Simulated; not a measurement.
# Ba3Sn: one candidate structure, part 2 of 2

Aim: relax Ba3Sn from this start, Cu3Pd type (P4/mmm, No. 123), and see where it ends.

DFT PBE, scalar-relativistic, plane waves, PAW.

## 4. The relaxation (candidate A)

input.yaml reads:

```yaml
crystal:
  lattice:
    - [5.5871850069, 0.0, 0.0]
    - [0.0, 5.5871850069, 0.0]
    - [0.0, 0.0, 5.5871850069]
  atoms:
    - { symbol: Ba, position: [0.0, 0.5, 0.5] }
    - { symbol: Ba, position: [0.5, 0.0, 0.5] }
    - { symbol: Ba, position: [0.5, 0.5, 0.0] }
    - { symbol: Sn, position: [0.0, 0.0, 0.0] }
basis:
  ecutwfc: 420
kpoints:
  mp_grid: { grid: [8, 8, 8] }
hamiltonian:
  xc: pbe
scf:
  occupations: { method: gaussian, width: 0.1 }
output:
  forces: true
  stress: true
  eigenvalues: true
relax:
  adjacent_minimum: "off"
  f_tol: 0.01
  max_steps: 80
  cell: { stress_tol: 0.05 }
```

Run with:

```sh
dft run input.yaml --threads 1 --pin off --max-ram 2560MiB --backend cpu --events-out ev --progress --plain --runs-dir out
```

The log of the run (excerpt; [...] marks lines left out):

```text
Warning: RAYON_NUM_THREADS=1 ignored (pool sized by the plan → 1); use --threads N
[...]
Pseudopotentials: kind: paw
Pseudopotential: Ba, paw, valence charge 10, recommended cutoff 420 eV (normal), Ba.paw
Pseudopotential: Sn, paw, valence charge 14, recommended cutoff 420 eV (normal), Sn.paw
Functional definition: PBE
[...]
Crystal: 4 atoms, lattice volume = 174.413 Å³
Basis set: ecut = 420 eV, 3407 PW (Γ), exchange–correlation on 80×80×80 points (8 copies of the dense FFT grid, shifted against one another)
Bands: 27, of which v1, the nominal top of the filled ones, is band 22 counted from 1 (21 counted from 0)
Symmetry: 48 space group operations
Space group: Pm-3m (ITA 221), of the structure as read, at distance tolerance 5.6e-5 Å
k-points: 35 of 512
[...]
SCF iter   1: F=—  HF=-23874.258105 eV  |F-HF|=—  |Δ(HF+E_count)|=         —  Δρ=1.16e-3  dr2=3.68e-3  ethr=1.77e-3  ⟨swp⟩=11.6  Hψ=12128  notcnv=0
[...]
  atom   1  Ba     0.00000000     0.00000000     0.00000000
  atom   2  Ba     0.00000000    -0.00000000     0.00000000
  atom   3  Ba     0.00000000     0.00000000     0.00000000
  atom   4  Sn    -0.00000000     0.00000000    -0.00000000
[...]
--- Stress (GPa, compression-positive) ---
        0.011949       0.000000       0.000000
        0.000000       0.011949       0.000000
        0.000000      -0.000000       0.011949
  P = ⅓ Tr σ = 0.0119 GPa (0.119 kbar)
--- Band table (eV; the first three rows and the last of 35) ---
[...]
--- Relaxed structure (1 steps of the walk, 1 accepted, 1 SCFs on fresh bases) ---
  F+E_penalty+E_count = -23874.25900374 eV   max|allowed force component| = 1.164e-29 eV/Å   (the final SCF, on the basis selected at the relaxed cell)
  cell:  # Å, volume = 174.4131 Å³
    - [5.5871850069, 0.0, 0.0]
    - [0.0, 5.5871850069, 0.0]
    - [0.0, 0.0, 5.5871850069]
  atoms:
    - { symbol: Ba, position: [0.0, 0.5, 0.5] }
    - { symbol: Ba, position: [0.5, 0.0, 0.5] }
    - { symbol: Ba, position: [0.5, 0.5, 0.0] }
    - { symbol: Sn, position: [0.0, 0.0, 0.0] }
```

Wall time 32 s (1 thread of Arm Neoverse V2, shared host); peak memory 0.49 GiB.

The steps of the relaxation:

```
step  E - E(step 1) (eV/cell)  largest force component (eV/Å)  pressure (GPa)  volume (Å³)
   1                   0.0000                          0.0000            0.01       174.41
   2                   0.0000                          0.0000            0.01       174.41
```

Step 1 is the start. Step 2 repeats the geometry before it on a plane-wave basis chosen anew for that cell, so its energy need not be comparable with the rows above.

|  | before | after | change |
| --- | --- | --- | --- |
| a (Å) | 5.587 | 5.587 | 0.0 % |
| b (Å) | 5.587 | 5.587 | 0.0 % |
| c (Å) | 5.587 | 5.587 | 0.0 % |
| volume (Å³/atom) | 43.60 | 43.60 | 0.0 % |
| shortest distance (Å) | 3.951 | 3.951 | 0.0 % |
| space group (0.01 Å) | Pm-3m | Pm-3m | same |

The run keeps the 48 symmetry operations of the start, so it could not have lowered the symmetry.

## 5. What came out

What follows sums up all 2 parts. Changes of volume or cell count from the first structure of part 1.

Formation energies count from the elements, computed with the same settings in runs not shown here.

Rows marked E are candidates relaxed earlier by the same steps.

```
candidate                                 start  space group at the end  atoms  volume (Å³/atom)  energy above the lowest (meV/atom)  gap on the mesh (eV)  formation energy (eV/atom)
        A          Cu3Pd type (P4/mmm, No. 123)                   Pm-3m      4             43.60                                 0.0                  0.00                      -0.356
       E1    Cu3Au (L1_2) type (Pm-3m, No. 221)                   Pm-3m      4             43.54                                 0.0                  0.00                      -0.356
       E2  TiAl3 (D0_22) type (I4/mmm, No. 139)                  I4/mmm      4             42.81                                55.2                  0.00                      -0.300
```

What this shows: A and E1 end within 0.1 meV/atom of each other in the same space group, most likely the same structure. The ranking holds among these candidates alone. Candidate A ended in another space group than at the start: P4/mmm to Pm-3m. With -0.36 eV/atom the lowest lies under the elements, which doesn't yet make it stable against other compounds of them.
